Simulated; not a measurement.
# LuN: how the settings move a single-point run, part 2 of 2

How sensitive is a single-point run of LuN to its settings? A reference run comes first, then three runs with altered input.

Reference level DFT, r2SCAN, plane waves, PAW.

## (5) Changing settings: mixing.ndim 30

Contents of input.yaml:

```yaml
crystal:
  lattice:
    - [0.0, 2.3689063958, 2.3689063958]
    - [2.3689063958, 0.0, 2.3689063958]
    - [2.3689063958, 2.3689063958, 0.0]
  atoms:
    - { symbol: Lu, position: [0.0, 0.0, 0.0] }
    - { symbol: "N", position: [0.5, 0.5, 0.5] }
kpoints:
  mp_grid: { grid: [6, 6, 6] }
hamiltonian:
  xc: r2scan
scf:
  occupations: { method: fermi_dirac, width: 0.02 }
  n_extra_bands: 4
  mixing: { ndim: 30 }
  max_iter: 60
output:
  forces: true
  stress: true
  eigenvalues: true
```

Launch:

```
$ dft run input.yaml --threads 4 --pin off --max-ram 3686MiB --backend cpu --events-out ev --progress --plain --runs-dir out
```

Output:

```text
Warning: RAYON_NUM_THREADS=4 ignored (pool sized by the plan → 4); use --threads N
scf.n_extra_bands = 4 over 15 filled bands (N_el = 30.0): the run solves 19 bands
Engine: dft, aarch64-unknown-linux-gnu
Pseudopotentials: kind: paw
Pseudopotential: Lu, paw, valence charge 25, recommended cutoff 500 eV (meta_gga), Lu.paw
Pseudopotential: N, paw, valence charge 5, recommended cutoff 500 eV (meta_gga), N.paw
Functional definition: r2SCAN
  parameter k0 = 0.174
  parameter k1 = 0.065
  parameter a1 = 4.9479
  exchange = r2scan_x(k0 = k0, k1 = k1, a1 = a1)
  correlation = r2scan_c
Crystal: 2 atoms, lattice volume = 26.587 Å³
Basis set: ecut = 500 eV, 645 PW (Γ), exchange–correlation on 100×100×100 points (64 copies of the dense FFT grid, shifted against one another)
Bands: 19, of which v1, the nominal top of the filled ones, is band 15 counted from 1 (14 counted from 0)
Symmetry: 48 space group operations
Space group: Fm-3m (ITA 225), of the structure as read, at distance tolerance 3.0e-5 Å
k-points: 16 of 216
Non-local potential: Lu, projectors of the file, l = 0: 3, l = 1: 2, l = 2: 2, l = 3: 3
Non-local potential: N, projectors of the file, l = 0: 2, l = 1: 2, l = 2: 1
PAW form: soft (Blöchl's): semilocal exchange-correlation on the pseudo side does not see the compensation charge
PAW frozen core: Lu, regenerated for the run's functional (the file was generated under x = pbe(κ = 0.804, μ = 0.2195149727645171), c = pbe(β = 0.06672455060314922))
PAW frozen core: N, regenerated for the run's functional (the file was generated under x = pbe(κ = 0.804, μ = 0.2195149727645171), c = pbe(β = 0.06672455060314922))
PAW one-centre angular grid: Lu, 974 points (default); XC on 160 Gauss nodes
PAW one-centre angular grid: N, 302 points (default); XC on 160 Gauss nodes
Initial density: superposition of atomic densities (neutral atoms: chi_scale 0, normalization atom), corrected by the library's trained network
Initial wavefunctions: pseudopotential atomic-orbital guess
Functional: x = r2scan, c = r2scan; τ floored in thin density (d = 2e-4 eV/Å³)
SCF iter   1: F=—  HF=-15132.630702 eV  |F-HF|=—  |Δ(HF+E_count)|=         —  Δρ=1.34e-2  dr2=3.97e-2  dr2_τ=1.11e-1  ethr=1.77e-3  ⟨swp⟩=5.2  Hψ=1708  notcnv=0
preconditioner: auto → none  [insulator: Δε(μ)=0.304 eV  Ē_g=15.442 eV  σ=0.020 eV  W_gap=1.00  n_scr=14 (ndim 30)  ℏωp=38.1 eV  f_vac=0.000  D(μ)=0.00/eV (n_scr^D=0)  ε∞_Penn≈7.1]
SCF iter   2: F=—  HF=-15132.676922 eV  |F-HF|=—  |Δ(HF+E_count)|=   4.62e-2  Δρ=1.09e-2  dr2=1.62e-2  dr2_τ=4.05e-3  ethr=1.32e-4  ⟨swp⟩=3.9  Hψ=1025  notcnv=0
SCF iter   3: F=—  HF=-15132.660675 eV  |F-HF|=—  |Δ(HF+E_count)|=   1.62e-2  Δρ=4.44e-3  dr2=1.88e-3  dr2_τ=2.48e-4  ethr=5.41e-5  ⟨swp⟩=3.8  Hψ=812  notcnv=0
SCF iter   4: F=—  HF=-15132.660722 eV  |F-HF|=—  |Δ(HF+E_count)|=   4.65e-5  Δρ=1.58e-3  dr2=4.65e-4  dr2_τ=8.89e-5  ethr=6.27e-6  ⟨swp⟩=3.0  Hψ=686  notcnv=0
SCF iter   5: F=—  HF=-15132.660711 eV  |F-HF|=—  |Δ(HF+E_count)|=   1.09e-5  Δρ=3.75e-4  dr2=4.32e-5  dr2_τ=3.28e-6  ethr=1.55e-6  ⟨swp⟩=2.0  Hψ=455  notcnv=0
SCF iter   6: F=—  HF=-15132.660702 eV  |F-HF|=—  |Δ(HF+E_count)|=   8.84e-6  Δρ=2.01e-4  dr2=1.08e-5  dr2_τ=5.62e-7  ethr=1.44e-7  ⟨swp⟩=1.9  Hψ=331  notcnv=0
SCF iter   7: F=—  HF=-15132.660700 eV  |F-HF|=—  |Δ(HF+E_count)|=   1.88e-6  Δρ=3.88e-5  dr2=2.74e-7  dr2_τ=8.20e-8  ethr=3.59e-8  ⟨swp⟩=2.0  Hψ=487  notcnv=0
SCF iter   8: F=-15132.660700 eV  HF=-15132.660700 eV  |F-HF|=2.04e-8  |Δ(HF+E_count)|=   4.89e-9  Δρ=1.24e-5  dr2=2.99e-8  dr2_τ=2.97e-9  ethr=3.33e-10  ⟨swp⟩=6.9  Hψ=1632  notcnv=0
SCF 1 converged in 8 iterations: F = -15132.660700 eV  dr2 = 2.99e-8
SCF converged after 8 iterations
Free energy (F): -15132.660700 eV
Harris-Foulkes:  -15132.660700 eV  (|F-HF|=2.04e-8)
Internal energy: -15132.660643 eV  (E = F + TS)
E sigma→0 (E₀):  -15132.660672 eV
Entropy (-TS):   -0.000057 eV (-0.028 meV/atom)
Fermi energy:    16.977499 eV
--- Per-component energies (eV) ---
  E_band       = 147.340202
  E_kinetic    = 554.733689
  E_local      = -6134.700128  (includes V_loc(G=0)·N_el)
  E_nonlocal   = 613.367762
  E_hartree    = 2565.457343
  E_xc         = -277.346801
  E_vxc        = -380.873848  (∫ρ·V_xc dr)
  E_paw        = -7512.012889  (= ΣΔE_a)
  E_vpaw       = 343.114701  (= ΣTr[D̂ρ^β])
  E_aug_tail   = 0.000038  (compensation charges beyond the density's cutoff)
  E_vtau       = 20.786650  (kinetic-family band-sum trace: ∫τ·v_τ [+ j·A + Jᵃ·Aᵃ] dr)
  E_ewald      = -4942.807614
  E_core_change = 0.647958  (= ΣΔE_core)
  E_smearing   = -0.000057  (= −TS)
  E_closure    = 0.000000  (closes the sum)
  Σ components = -15132.660700   (vs F -15132.660700, Δ=0.00e0)
--- Forces (eV/Å), atoms counted from 1 ---
  atom   1  Lu    -0.00000000     0.00000000    -0.00000000
  atom   2  N      0.00000000    -0.00000000     0.00000000
  max |Σ_I F_I| component: 8.74e-30 eV/Å
--- Stress (GPa, compression-positive) ---
        0.138740       0.000000       0.000000
        0.000000       0.138740       0.000000
       -0.000000      -0.000000       0.138740
  P = ⅓ Tr σ = 0.1387 GPa (1.387 kbar)
--- Band table (eV; the first three rows and the last of 16) ---
  k-point 0: bands = ["-39.2979", "-9.1009", "-9.1009", "-9.1009", "1.9606", "13.2534", "13.2534", "13.2534", "13.4944", "13.6721", "13.6721", "13.6721", "16.8833", "16.8833", "16.8833", "20.4227", "20.4227", "20.4227", "20.9875"]
  k-point 1: bands = ["-39.2853", "-9.3409", "-9.1187", "-9.1187", "2.4511", "13.1017", "13.2830", "13.2830", "13.5116", "13.6416", "13.6416", "13.6732", "15.3019", "15.9527", "15.9527", "20.6605", "21.1925", "21.1925", "22.6403"]
  k-point 2: bands = ["-39.2597", "-9.7816", "-9.1540", "-9.1540", "3.4731", "12.2494", "13.4035", "13.4035", "13.5472", "13.5909", "13.5909", "13.6755", "13.8806", "14.6380", "14.6380", "21.6960", "22.9905", "22.9905", "24.6876"]
  k-point 15: bands = ["-39.2303", "-9.6905", "-9.4789", "-9.4066", "3.1503", "13.2044", "13.4164", "13.5506", "13.6023", "13.6120", "13.6284", "13.6460", "14.3759", "14.7502", "14.9306", "19.6396", "23.4343", "25.3453", "26.1037"]
```

It took 0.77 s on 4 threads of Arm Neoverse V1, shared host; peak memory 0.36 GiB.

Energy and cycle count are those of the reference, so the change (mixing) left the result and the number of cycles as they were.

## (6) All runs together

What follows sums up all 2 parts.

```
              run     ending    energy change  pressure (GPa)  gap (eV)  force (eV/Å)  cycles    time
        reference  converged                0             0.1      0.19          0.00       8  0.77 s
   1: ecutwfc 200  converged    +5.86 eV/atom             0.6      0.42          0.00       9  0.48 s
   2: ecutwfc 250  converged  +978.0 meV/atom             0.3      0.39          0.00       8  0.54 s
3: mixing.ndim 30  converged     0.0 meV/atom             0.1      0.19          0.00       8  0.77 s
```

Residual by cycle in the longest SCF loop of each run; runs are numbered as in the table. The quantity is the density residual dr2, in eV.

```
cycle  reference    run 1    run 2    run 3
    1     0.0397    0.851   0.0514   0.0397
    2     0.0162    0.351   0.0643   0.0162
    3    0.00188    0.132  0.00464  0.00188
    4     4.7e-4    0.137  0.00135   4.7e-4
    5     4.3e-5   3.1e-4   4.2e-5   4.3e-5
    6     1.1e-5   1.2e-4   7.3e-6   1.1e-5
    7     2.7e-7   3.7e-6   2.0e-7   2.7e-7
    8     3.0e-8   2.1e-8   1.4e-9   3.0e-8
    9          -  7.9e-11        -        -
```

What this shows: Of the converged runs whose energies compare with the reference's, «ecutwfc 200» moves the energy most (+5.86 eV/atom) and «mixing.ndim 30» least (0.0 meV/atom). Runs 1 and 2 ran under the cutoff that the potentials recommend, as the log warns, so basis error is mixed into their values, and swamps them where the cutoff is far short. The gap of the reference lacks spin-orbit coupling, though the cell holds Lu.
